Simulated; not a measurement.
# AsH3: a trial structure relaxed

Where does AsH3 go from the start given, Cu3Au (L1_2) type (Pm-3m, No. 221)?

Program: an electronic-structure code. Level of theory: DFT PBE, scalar-relativistic, plane waves, PAW. These are calculated values, not measurements.

### 1 The starting structure

Symmetry: Pm-3m, No. 221, cubic system. The conventional cell has a = 3.950 Å, b = 3.950 Å, c = 3.950 Å, α = 90.00°, β = 90.00°, γ = 90.00°. H (site symmetry 4/mmm) has 8 H at 2.79 Å and 4 As at 2.79 Å as nearest neighbours. As (site symmetry m-3m) has 12 H at 2.79 Å as nearest neighbours.

As a file:

```cif
data_structure
_symmetry_space_group_name_H-M 'P 1'
_symmetry_Int_Tables_number 1
_cell_length_a 3.9502
_cell_length_b 3.9502
_cell_length_c 3.9502
_cell_angle_alpha 90.000
_cell_angle_beta 90.000
_cell_angle_gamma 90.000
_cell_volume 61.64
loop_
_atom_site_label
_atom_site_type_symbol
_atom_site_fract_x
_atom_site_fract_y
_atom_site_fract_z
_atom_site_occupancy
H1 H 0.00000 0.50000 0.50000 1
H2 H 0.50000 0.00000 0.50000 1
H3 H 0.50000 0.50000 0.00000 1
As1 As 0.00000 0.00000 0.00000 1
```

### 2 Quick check of gap, pressure and forces

The input, input.yaml:

```yaml
crystal:
  lattice:
    - [3.9502161186, 0.0, 0.0]
    - [0.0, 3.9502161186, 0.0]
    - [0.0, 0.0, 3.9502161186]
  atoms:
    - { symbol: H, position: [0.0, 0.5, 0.5] }
    - { symbol: H, position: [0.5, 0.0, 0.5] }
    - { symbol: H, position: [0.5, 0.5, 0.0] }
    - { symbol: As, position: [0.0, 0.0, 0.0] }
basis:
  ecutwfc: 420
kpoints:
  mp_grid: { grid: [4, 4, 4] }
hamiltonian:
  xc: pbe
scf:
  occupations: { method: gaussian, width: 0.1 }
  lower_state_search: "off"
output:
  forces: true
  stress: true
  eigenvalues: true
```

On the command line:

```bash
$ dft run input.yaml --threads 1 --pin off --max-ram 2560MiB --backend cpu --events-out ev --progress --plain --runs-dir out
```

Output (excerpt; [...] marks lines left out):

```text
Warning: RAYON_NUM_THREADS=1 ignored (pool sized by the plan → 1); use --threads N
[...]
Pseudopotentials: kind: paw
Pseudopotential: H, paw, valence charge 1, recommended cutoff 420 eV (normal), H.paw
Pseudopotential: As, paw, valence charge 15, recommended cutoff 420 eV (normal), As.paw
Functional definition: PBE
[...]
Crystal: 4 atoms, lattice volume = 61.640 Å³
Basis set: ecut = 420 eV, 1213 PW (Γ), exchange–correlation on 54×54×54 points (8 copies of the dense FFT grid, shifted against one another)
Bands: 13, of which v1, the nominal top of the filled ones, is band 9 counted from 1 (8 counted from 0)
Symmetry: 48 space group operations
Space group: Pm-3m (ITA 221), of the structure as read, at distance tolerance 4.0e-5 Å
[...]
Free energy (F): -4896.870532 eV
[...]
E sigma→0 (E₀):  -4896.867140 eV
Entropy (-TS):   -0.006783 eV (-1.696 meV/atom)
Fermi energy:    1.284163 eV
[...]
--- Forces (eV/Å), atoms counted from 1 ---
  atom   1  H      0.00000000    -0.00000000     0.00000000
  atom   2  H      0.00000000    -0.00000000     0.00000000
  atom   3  H      0.00000000    -0.00000000    -0.00000000
  atom   4  As     0.00000000     0.00000000    -0.00000000
[...]
--- Stress (GPa, compression-positive) ---
      -15.758516      -0.000000       0.000000
        0.000000     -15.758516       0.000000
       -0.000000       0.000000     -15.758516
  P = ⅓ Tr σ = -15.7585 GPa (-157.585 kbar)
--- Band table (eV; the first three rows and the last of 10) ---
  k-point 0: bands = ["-35.6514", "-35.6514", "-35.6495", "-35.6495", "-35.6495", "-9.7307", "-0.8332", "1.3067", "1.3067", "1.3067", "1.5388", "1.5388", "11.3877"]
[...]
```

It took 1.3 s on 1 thread of Arm Neoverse V2, shared host; peak memory 0.27 GiB.

The probe gives pressure -15.8 GPa, largest force 0.00 eV/Å, gap on this mesh none (metal). With stress or forces this large, a rough relaxation on a coarse mesh goes ahead of the careful one.

### 3 Rough relaxation on the coarse mesh

input.yaml: that of step 2 with these lines changed.

```diff
@@ -23 +23,6 @@
   eigenvalues: true
+relax:
+  adjacent_minimum: "off"
+  f_tol: 0.04
+  max_steps: 70
+  cell: { stress_tol: 0.4 }
```

On the command line:

```bash
$ dft run input.yaml --threads 1 --pin off --max-ram 2560MiB --backend cpu --events-out ev --progress --plain --runs-dir out
```

Output:

```text
Warning: RAYON_NUM_THREADS=1 ignored (pool sized by the plan → 1); use --threads N
Engine: dft, aarch64-unknown-linux-gnu
Pseudopotentials: kind: paw
Pseudopotential: H, paw, valence charge 1, recommended cutoff 420 eV (normal), H.paw
Pseudopotential: As, paw, valence charge 15, recommended cutoff 420 eV (normal), As.paw
Functional definition: PBE
  parameter kappa = 0.804
  parameter beta = 0.06672455060314922
  exchange = pbe_x(kappa = kappa, mu = beta*pi^2/3)
  correlation = pbe_c(beta = beta)
Crystal: 4 atoms, lattice volume = 61.640 Å³
Basis set: ecut = 420 eV, 1213 PW (Γ), exchange–correlation on 54×54×54 points (8 copies of the dense FFT grid, shifted against one another)
Bands: 13, of which v1, the nominal top of the filled ones, is band 9 counted from 1 (8 counted from 0)
Symmetry: 48 space group operations
Space group: Pm-3m (ITA 221), of the structure as read, at distance tolerance 4.0e-5 Å
k-points: 10 of 64
Non-local potential: H, projectors of the file, l = 0: 2, l = 1: 1
Non-local potential: As, projectors of the file, l = 0: 2, l = 1: 2, l = 2: 3, l = 3: 1
PAW form: soft (Blöchl's): semilocal exchange-correlation on the pseudo side does not see the compensation charge
PAW one-centre angular grid: H, 110 points (default); XC on 64 Gauss nodes
PAW one-centre angular grid: As, 590 points (default); XC on 64 Gauss nodes
Initial density: superposition of atomic densities (neutral atoms: chi_scale 0, normalization atom), corrected by the library's trained network
Initial wavefunctions: pseudopotential atomic-orbital guess
Functional: x = pbe(κ = 0.804, μ = 0.2195149727645171), c = pbe(β = 0.06672455060314922)
SCF iter   1: F=—  HF=-4896.873140 eV  |F-HF|=—  |Δ(HF+E_count)|=         —  Δρ=4.79e-3  dr2=2.55e-2  ethr=1.77e-3  ⟨swp⟩=5.2  Hψ=658  notcnv=0
preconditioner: auto → none  [insulator: Δε(μ)=0.285 eV  Ē_g=7.122 eV  σ=0.100 eV  W_gap=0.85  n_scr=6 (ndim 8)  ℏωp=13.4 eV  f_vac=0.002  D(μ)=1.46/eV (n_scr^D=6)  ε∞_Penn≈4.5]
SCF iter   2: F=—  HF=-4896.870473 eV  |F-HF|=—  |Δ(HF+E_count)|=   2.67e-3  Δρ=2.25e-3  dr2=4.86e-3  ethr=1.42e-4  ⟨swp⟩=1.0  Hψ=210  notcnv=0
SCF iter   3: F=—  HF=-4896.870440 eV  |F-HF|=—  |Δ(HF+E_count)|=   3.24e-5  Δρ=2.94e-4  dr2=6.53e-5  ethr=2.70e-5  ⟨swp⟩=1.5  Hψ=142  notcnv=0
SCF iter   4: F=—  HF=-4896.870558 eV  |F-HF|=—  |Δ(HF+E_count)|=   1.17e-4  Δρ=1.99e-4  dr2=5.32e-5  ethr=3.63e-7  ⟨swp⟩=2.0  Hψ=222  notcnv=0
SCF iter   5: F=—  HF=-4896.870535 eV  |F-HF|=—  |Δ(HF+E_count)|=   2.28e-5  Δρ=8.86e-5  dr2=1.17e-5  ethr=2.96e-7  ⟨swp⟩=2.0  Hψ=179  notcnv=0
SCF iter   6: F=-4896.870532 eV  HF=-4896.870532 eV  |F-HF|=3.22e-8  |Δ(HF+E_count)|=   2.72e-6  Δρ=9.65e-6  dr2=5.62e-8  ethr=5.56e-10  ⟨swp⟩=4.2  Hψ=665  notcnv=0
SCF 1 converged in 6 iterations: F = -4896.870532 eV  dr2 = 5.62e-8
relax step   1: F+E_penalty+E_count = -4896.87053203 eV  Δ(F+E_penalty+E_count) = +0.000e0 eV  max|allowed force component| = 3.646e-30 eV/Å  Δτ_max = 0.0000 Å  P = -15.759 GPa  Ω = 61.640 Å³  (6 SCF iters, dr2 threshold 1.00e-7 eV, accepted)
Crystal: 4 atoms, lattice volume = 53.057 Å³
Basis set: ecut = 420 eV, 1021 PW (Γ), exchange–correlation on 54×54×54 points (8 copies of the dense FFT grid, shifted against one another)
Initial density: handed on by an earlier stage of this run
Initial wavefunctions: those handed on with the density
iter 1 solved again at ethr=1.70e-4 eV; its pass at ethr=3.10e-3 eV (dr2=3.06e-2 eV) is discarded
SCF iter   1: F=—  HF=-4897.764506 eV  |F-HF|=—  |Δ(HF+E_count)|=         —  Δρ=6.11e-3  dr2=3.06e-2  ethr=1.70e-4  ⟨swp⟩=1.0  Hψ=843  notcnv=0
preconditioner: auto → none  [insulator: Δε(μ)=0.409 eV  Ē_g=7.717 eV  σ=0.100 eV  W_gap=0.84  n_scr=6 (ndim 8)  ℏωp=14.4 eV  f_vac=0.000  D(μ)=1.35/eV (n_scr^D=6)  ε∞_Penn≈4.5]
SCF iter   2: F=—  HF=-4897.758518 eV  |F-HF|=—  |Δ(HF+E_count)|=   5.99e-3  Δρ=2.80e-3  dr2=5.71e-3  ethr=1.70e-4  ⟨swp⟩=1.0  Hψ=130  notcnv=0
SCF iter   3: F=—  HF=-4897.757512 eV  |F-HF|=—  |Δ(HF+E_count)|=   1.01e-3  Δρ=3.06e-4  dr2=6.98e-5  ethr=3.17e-5  ⟨swp⟩=1.6  Hψ=142  notcnv=0
SCF iter   4: F=—  HF=-4897.757571 eV  |F-HF|=—  |Δ(HF+E_count)|=   5.97e-5  Δρ=1.76e-4  dr2=2.49e-5  ethr=3.88e-7  ⟨swp⟩=2.0  Hψ=173  notcnv=0
SCF iter   5: F=—  HF=-4897.757568 eV  |F-HF|=—  |Δ(HF+E_count)|=   3.72e-6  Δρ=9.49e-5  dr2=7.76e-6  ethr=1.38e-7  ⟨swp⟩=1.0  Hψ=130  notcnv=0
SCF iter   6: F=-4897.757566 eV  HF=-4897.757566 eV  |F-HF|=4.30e-8  |Δ(HF+E_count)|=   1.53e-6  Δρ=9.21e-6  dr2=4.42e-8  ethr=2.22e-9  ⟨swp⟩=3.0  Hψ=451  notcnv=0
SCF 2 converged in 6 iterations: F = -4897.757566 eV  dr2 = 4.42e-8
relax step   2: F+E_penalty+E_count = -4897.75756594 eV  Δ(F+E_penalty+E_count) = -8.870e-1 eV  max|allowed force component| = 1.407e-31 eV/Å  Δτ_max = 0.0000 Å  P = -17.057 GPa  Ω = 53.057 Å³  energy of the carried Pulay correction = +4.860e-3 eV  (6 SCF iters, dr2 threshold 4.00e-7 eV, accepted)
Crystal: 4 atoms, lattice volume = 45.311 Å³
Basis set: ecut = 420 eV, 895 PW (Γ), exchange–correlation on 54×54×54 points (8 copies of the dense FFT grid, shifted against one another)
iter 1 solved again at ethr=9.53e-5 eV; its pass at ethr=3.10e-3 eV (dr2=1.72e-2 eV) is discarded
SCF iter   1: F=—  HF=-4898.597782 eV  |F-HF|=—  |Δ(HF+E_count)|=         —  Δρ=5.70e-3  dr2=1.71e-2  ethr=9.53e-5  ⟨swp⟩=1.0  Hψ=855  notcnv=0
preconditioner: auto → none  [insulator: Δε(μ)=0.358 eV  Ē_g=8.440 eV  σ=0.100 eV  W_gap=0.85  n_scr=6 (ndim 8)  ℏωp=15.6 eV  f_vac=0.000  D(μ)=1.39/eV (n_scr^D=6)  ε∞_Penn≈4.4]
SCF iter   2: F=—  HF=-4898.594555 eV  |F-HF|=—  |Δ(HF+E_count)|=   3.23e-3  Δρ=2.90e-3  dr2=4.23e-3  ethr=9.51e-5  ⟨swp⟩=1.0  Hψ=130  notcnv=0
SCF iter   3: F=—  HF=-4898.593630 eV  |F-HF|=—  |Δ(HF+E_count)|=   9.24e-4  Δρ=1.61e-4  dr2=7.13e-6  ethr=2.35e-5  ⟨swp⟩=1.9  Hψ=146  notcnv=0
SCF iter   4: F=—  HF=-4898.593638 eV  |F-HF|=—  |Δ(HF+E_count)|=   7.91e-6  Δρ=5.43e-5  dr2=8.15e-7  ethr=3.96e-8  ⟨swp⟩=2.0  Hψ=226  notcnv=0
iter 5 did not close the SCF: its close was put off for the readings that it lacked (scf_convergence_deferred on its scf_iter line)
SCF iter   5: F=-4898.593638 eV  HF=-4898.593639 eV  |F-HF|=1.30e-7  |Δ(HF+E_count)|=   5.03e-7  Δρ=2.34e-5  dr2=2.08e-7  ethr=4.53e-9  ⟨swp⟩=2.0  Hψ=220  notcnv=0
SCF iter   6: F=-4898.593639 eV  HF=-4898.593639 eV  |F-HF|=2.07e-9  |Δ(HF+E_count)|=   5.83e-8  Δρ=4.09e-6  dr2=4.61e-9  ethr=1.16e-9  ⟨swp⟩=2.0  Hψ=420  notcnv=0
SCF 3 converged in 6 iterations: F = -4898.593639 eV  dr2 = 4.61e-9
relax step   3: F+E_penalty+E_count = -4898.59363867 eV  Δ(F+E_penalty+E_count) = -8.361e-1 eV  max|allowed force component| = 1.184e-31 eV/Å  Δτ_max = 0.0000 Å  P = -16.993 GPa  Ω = 45.311 Å³  energy of the carried Pulay correction = +9.920e-3 eV  (6 SCF iters, dr2 threshold 4.00e-7 eV, accepted)
[... 13 lines left out ...]
relax step   4: F+E_penalty+E_count = -4899.31144915 eV  Δ(F+E_penalty+E_count) = -7.178e-1 eV  max|allowed force component| = 1.900e-31 eV/Å  Δτ_max = 0.0000 Å  P = -14.845 GPa  Ω = 38.190 Å³  energy of the carried Pulay correction = +1.526e-2 eV  (6 SCF iters, dr2 threshold 4.00e-7 eV, accepted)
[... 12 lines left out ...]
relax step   5: F+E_penalty+E_count = -4899.77718097 eV  Δ(F+E_penalty+E_count) = -4.657e-1 eV  max|allowed force component| = 4.191e-31 eV/Å  Δτ_max = 0.0000 Å  P = -7.036 GPa  Ω = 31.856 Å³  energy of the carried Pulay correction = +2.068e-2 eV  (6 SCF iters, dr2 threshold 4.00e-7 eV, accepted)
[... 12 lines left out ...]
relax step   6: F+E_penalty+E_count = -4899.86404450 eV  Δ(F+E_penalty+E_count) = -8.686e-2 eV  max|allowed force component| = 1.792e-31 eV/Å  Δτ_max = 0.0000 Å  P = -2.112 GPa  Ω = 29.022 Å³  energy of the carried Pulay correction = +2.334e-2 eV  (6 SCF iters, dr2 threshold 4.00e-7 eV, accepted)
[... 13 lines left out ...]
relax step   7: F+E_penalty+E_count = -4899.86861735 eV  Δ(F+E_penalty+E_count) = -4.573e-3 eV  max|allowed force component| = 7.344e-32 eV/Å  Δτ_max = 0.0000 Å  P = +1.097 GPa  Ω = 27.957 Å³  energy of the carried Pulay correction = +2.437e-2 eV  (6 SCF iters, dr2 threshold 4.00e-7 eV, accepted)
[... 13 lines left out ...]
relax step   8: F+E_penalty+E_count = -4899.86951724 eV  Δ(F+E_penalty+E_count) = -8.999e-4 eV  max|allowed force component| = 2.604e-31 eV/Å  Δτ_max = 0.0000 Å  P = +0.012 GPa  Ω = 28.312 Å³  energy of the carried Pulay correction = +2.403e-2 eV  (6 SCF iters, dr2 threshold 4.00e-7 eV, accepted)
Basis set: ecut = 420 eV, 515 PW (Γ), exchange–correlation on 48×48×48 points (8 copies of the dense FFT grid, shifted against one another)
Initial wavefunctions: pseudopotential atomic-orbital guess (no wavefunctions were taken with the density)
iter 1 solved again at ethr=8.26e-8 eV; its pass at ethr=3.10e-3 eV (dr2=1.49e-5 eV) is discarded
SCF iter   1: F=—  HF=-4899.862779 eV  |F-HF|=—  |Δ(HF+E_count)|=         —  Δρ=6.50e-4  dr2=1.14e-5  ethr=8.26e-8  ⟨swp⟩=2.7  Hψ=991  notcnv=0
SCF iter   2: F=—  HF=-4899.862841 eV  |F-HF|=—  |Δ(HF+E_count)|=   6.20e-5  Δρ=3.31e-4  dr2=3.00e-6  ethr=6.31e-8  ⟨swp⟩=2.0  Hψ=221  notcnv=0
SCF iter   3: F=—  HF=-4899.862864 eV  |F-HF|=—  |Δ(HF+E_count)|=   2.33e-5  Δρ=6.95e-5  dr2=1.35e-7  ethr=1.67e-8  ⟨swp⟩=2.0  Hψ=169  notcnv=0
SCF iter   4: F=—  HF=-4899.862866 eV  |F-HF|=—  |Δ(HF+E_count)|=   1.66e-6  Δρ=3.76e-6  dr2=1.15e-9  ethr=7.48e-10  ⟨swp⟩=2.0  Hψ=223  notcnv=0
iter 5 did not close the SCF: its close was put off for the readings that it lacked (scf_convergence_deferred on its scf_iter line)
SCF iter   5: F=-4899.862866 eV  HF=-4899.862866 eV  |F-HF|=1.82e-11  |Δ(HF+E_count)|=   3.29e-9  Δρ=4.16e-7  dr2=2.38e-11  ethr=6.41e-12  ⟨swp⟩=2.9  Hψ=231  notcnv=0
SCF iter   6: F=-4899.862866 eV  HF=-4899.862866 eV  |F-HF|=0.00e0  |Δ(HF+E_count)|=  2.36e-11  Δρ=2.73e-8  dr2=5.89e-14  ethr=1.00e-12  ⟨swp⟩=2.0  Hψ=379  notcnv=0
SCF 9 converged in 6 iterations: F = -4899.862866 eV  dr2 = 5.89e-14
relax step   9: F+E_penalty+E_count = -4899.86286555 eV  Δ(F+E_penalty+E_count) = +6.652e-3 eV  max|allowed force component| = 1.720e-31 eV/Å  Δτ_max = 0.0000 Å  P = -0.068 GPa  Ω = 28.312 Å³  stress off target by 6.78e-2 GPa  SCF on the basis re-selected at this cell (its energy is not comparable with the rows above)  (6 SCF iters)
basis re-selected at this cell: Δ(F+E_penalty+E_count) = +6.652e-3 eV, ΔP = -0.080 GPa vs the last step (what re-selecting the basis moved, of the pressure what is left beyond the Pulay correction that the steps carried, after the strain that the cell walked since its last selection, with what the two solves' SCF thresholds leave and, on support functions, any second-order correction that the steps lacked; it is no measure of the basis error at this ecutwfc). The dense FFT grid was sized anew with the basis: this SCF ran on 24×24×24 points, the steps before it on 27×27×27, so part of this shift can come from that change (see relax.cell in the input reference). This SCF's stress stands 6.78e-2 GPa from its target on what of the cell is left free (relax.cell.stress_tol is 4.00e-1 GPa) and its largest allowed force component is 1.72e-31 eV/Å (relax.f_tol is 4.00e-2 eV/Å): within both
SCF converged after 6 iterations
Free energy (F): -4899.862866 eV
Harris-Foulkes:  -4899.862866 eV  (|F-HF|=0.00e0)
Internal energy: -4899.846889 eV  (E = F + TS)
E sigma→0 (E₀):  -4899.854877 eV
Entropy (-TS):   -0.015977 eV (-3.994 meV/atom)
Fermi energy:    9.825312 eV
--- Per-component energies (eV) ---
  E_band       = -249.104537
  E_kinetic    = 140.367157
  E_local      = -1703.433323  (includes V_loc(G=0)·N_el)
  E_nonlocal   = -666.390344
  E_hartree    = 931.294508
  E_xc         = -105.357415
  E_vxc        = -113.207800  (∫ρ·V_xc dr)
  E_paw        = -1836.054323  (= ΣΔE_a)
  E_vpaw       = 230.974048  (= ΣTr[D̂ρ^β])
  E_aug_tail   = -0.003300  (compensation charges beyond the density's cutoff)
  E_ewald      = -1660.269850
  E_smearing   = -0.015977  (= −TS)
  E_closure    = 0.000000  (closes the sum)
  Σ components = -4899.862866   (vs F -4899.862866, Δ=0.00e0)
--- Forces (eV/Å), atoms counted from 1 ---
  atom   1  H      0.00000000     0.00000000     0.00000000
  atom   2  H     -0.00000000    -0.00000000     0.00000000
  atom   3  H      0.00000000    -0.00000000     0.00000000
  atom   4  As    -0.00000000     0.00000000    -0.00000000
  max |Σ_I F_I| component: 1.87e-31 eV/Å
--- Stress (GPa, compression-positive) ---
       -0.067781       0.000000       0.000000
        0.000000      -0.067781       0.000000
        0.000000       0.000000      -0.067781
  P = ⅓ Tr σ = -0.0678 GPa (-0.678 kbar)
--- Band table (eV; the first three rows and the last of 10) ---
  k-point 0: bands = ["-27.4557", "-27.4557", "-27.4229", "-27.4229", "-27.4229", "-6.2141", "9.1845", "9.1845", "9.6808", "10.0618", "10.0618", "10.0618", "23.8803"]
  k-point 1: bands = ["-27.4549", "-27.4416", "-27.4269", "-27.4269", "-27.4226", "-5.3094", "3.2459", "9.8177", "10.0503", "10.7515", "10.7515", "15.9162", "19.7839"]
  k-point 2: bands = ["-27.4541", "-27.4309", "-27.4309", "-27.4275", "-27.4223", "-3.5666", "-0.4196", "10.7155", "10.8152", "11.7104", "11.7104", "16.2438", "17.1330"]
  k-point 9: bands = ["-27.4403", "-27.4403", "-27.4403", "-27.4112", "-27.4112", "1.0748", "5.9824", "5.9824", "5.9824", "6.3288", "6.3288", "6.3288", "14.4573"]
--- Relaxed structure (8 steps of the walk, 8 accepted, 1 SCFs on fresh bases) ---
  F+E_penalty+E_count = -4899.86286555 eV   max|allowed force component| = 1.720e-31 eV/Å   (the final SCF, on the basis selected at the relaxed cell)
  cell:  # Å, volume = 28.3121 Å³
    - [3.047830954983757, 4.4928334483908486e-33, 2.5679065925163142e-33]
    - [6.0335774039006366e-33, 3.047830954983757, -7.703719777548943e-34]
    - [2.5679065925163142e-33, -7.703719777548943e-34, 3.0478309549837572]
  atoms:
    - { symbol: H, position: [-5.63730295087592e-35, 0.5, 0.5] }
    - { symbol: H, position: [0.5, 7.36404439528131e-36, 0.5] }
    - { symbol: H, position: [0.5, 0.5, 1.1426965440957138e-36] }
    - { symbol: As, position: [6.602246699230368e-36, -9.903370048835827e-36, -3.42808963228661e-36] }
```

Run time: 6 s. Hardware: 1 thread of Arm Neoverse V2, shared host; peak memory 0.28 GiB.

The steps of the relaxation:

| step | E - E(step 1) (eV/cell) | largest force component (eV/Å) | pressure (GPa) | volume (Å³) |
| --- | --- | --- | --- | --- |
| 1 | 0.0000 | 0.0000 | -15.76 | 61.64 |
| 2 | -0.8870 | 0.0000 | -17.06 | 53.06 |
| 3 | -1.7231 | 0.0000 | -16.99 | 45.31 |
| 4 | -2.4409 | 0.0000 | -14.84 | 38.19 |
| 5 | -2.9066 | 0.0000 | -7.04 | 31.86 |
| 6 | -2.9935 | 0.0000 | -2.11 | 29.02 |
| 7 | -2.9981 | 0.0000 | 1.10 | 27.96 |
| 8 | -2.9990 | 0.0000 | 0.01 | 28.31 |
| 9 | -2.9923 | 0.0000 | -0.07 | 28.31 |

Step 1 is the start. Step 9 repeats the geometry before it on a plane-wave basis chosen anew for that cell, so its energy need not be comparable with the rows above.

|  | before | after | change |
| --- | --- | --- | --- |
| a (Å) | 3.950 | 3.048 | -22.8 % |
| b (Å) | 3.950 | 3.048 | -22.8 % |
| c (Å) | 3.950 | 3.048 | -22.8 % |
| volume (Å³/atom) | 15.41 | 7.08 | -54.1 % |
| shortest distance (Å) | 2.793 | 2.155 | -22.8 % |
| space group (0.01 Å) | Pm-3m | Pm-3m | same |

Forces and stress were held to the start's 48 operations: a distortion of lower symmetry was not tested.

### 4 Coarse relaxation

input.yaml: that of step 3 with these lines changed.

```diff
@@ -2,5 +2,5 @@
   lattice:
-    - [3.9502161186, 0.0, 0.0]
-    - [0.0, 3.9502161186, 0.0]
-    - [0.0, 0.0, 3.9502161186]
+    - [3.047830955, 0.0, 0.0]
+    - [0.0, 3.047830955, 0.0]
+    - [0.0, 0.0, 3.047830955]
   atoms:
@@ -13,3 +13,3 @@
 kpoints:
-  mp_grid: { grid: [4, 4, 4] }
+  mp_grid: { grid: [6, 6, 6] }
 hamiltonian:
```

On the command line:

```bash
$ dft run input.yaml --threads 1 --pin off --max-ram 2560MiB --backend cpu --events-out ev --progress --plain --runs-dir out
```

Output (excerpt; [...] marks lines left out):

```text
Warning: RAYON_NUM_THREADS=1 ignored (pool sized by the plan → 1); use --threads N
[...]
Pseudopotentials: kind: paw
Pseudopotential: H, paw, valence charge 1, recommended cutoff 420 eV (normal), H.paw
Pseudopotential: As, paw, valence charge 15, recommended cutoff 420 eV (normal), As.paw
Functional definition: PBE
[...]
Crystal: 4 atoms, lattice volume = 28.312 Å³
[...]
--- Relaxed structure (1 steps of the walk, 1 accepted, 1 SCFs on fresh bases) ---
  F+E_penalty+E_count = -4899.80532537 eV   max|allowed force component| = 8.659e-31 eV/Å   (the final SCF, on the basis selected at the relaxed cell)
  cell:  # Å, volume = 28.3121 Å³
    - [3.047830955, 0.0, 0.0]
    - [0.0, 3.047830955, 0.0]
    - [0.0, 0.0, 3.047830955]
  atoms:
    - { symbol: H, position: [0.0, 0.5, 0.5] }
    - { symbol: H, position: [0.5, 0.0, 0.5] }
    - { symbol: H, position: [0.5, 0.5, 0.0] }
    - { symbol: As, position: [0.0, 0.0, 0.0] }
```

Wall time 1.4 s (1 thread of Arm Neoverse V2, shared host); peak memory 0.27 GiB.

The steps of the relaxation:

| step | E - E(step 1) (eV/cell) | largest force component (eV/Å) | pressure (GPa) | volume (Å³) |
| --- | --- | --- | --- | --- |
| 1 | 0.0000 | 0.0000 | -0.15 | 28.31 |
| 2 | 0.0000 | 0.0000 | -0.15 | 28.31 |

Step 1 is the start. Step 2 repeats the geometry before it on a plane-wave basis chosen anew for that cell, so its energy need not be comparable with the rows above.

|  | before | after | change |
| --- | --- | --- | --- |
| a (Å) | 3.048 | 3.048 | 0.0 % |
| b (Å) | 3.048 | 3.048 | 0.0 % |
| c (Å) | 3.048 | 3.048 | 0.0 % |
| volume (Å³/atom) | 7.08 | 7.08 | 0.0 % |
| shortest distance (Å) | 2.155 | 2.155 | 0.0 % |
| space group (0.01 Å) | Pm-3m | Pm-3m | same |

The run keeps the 48 symmetry operations of the start, so it could not have lowered the symmetry.

(Continued in part 2 of 2.)
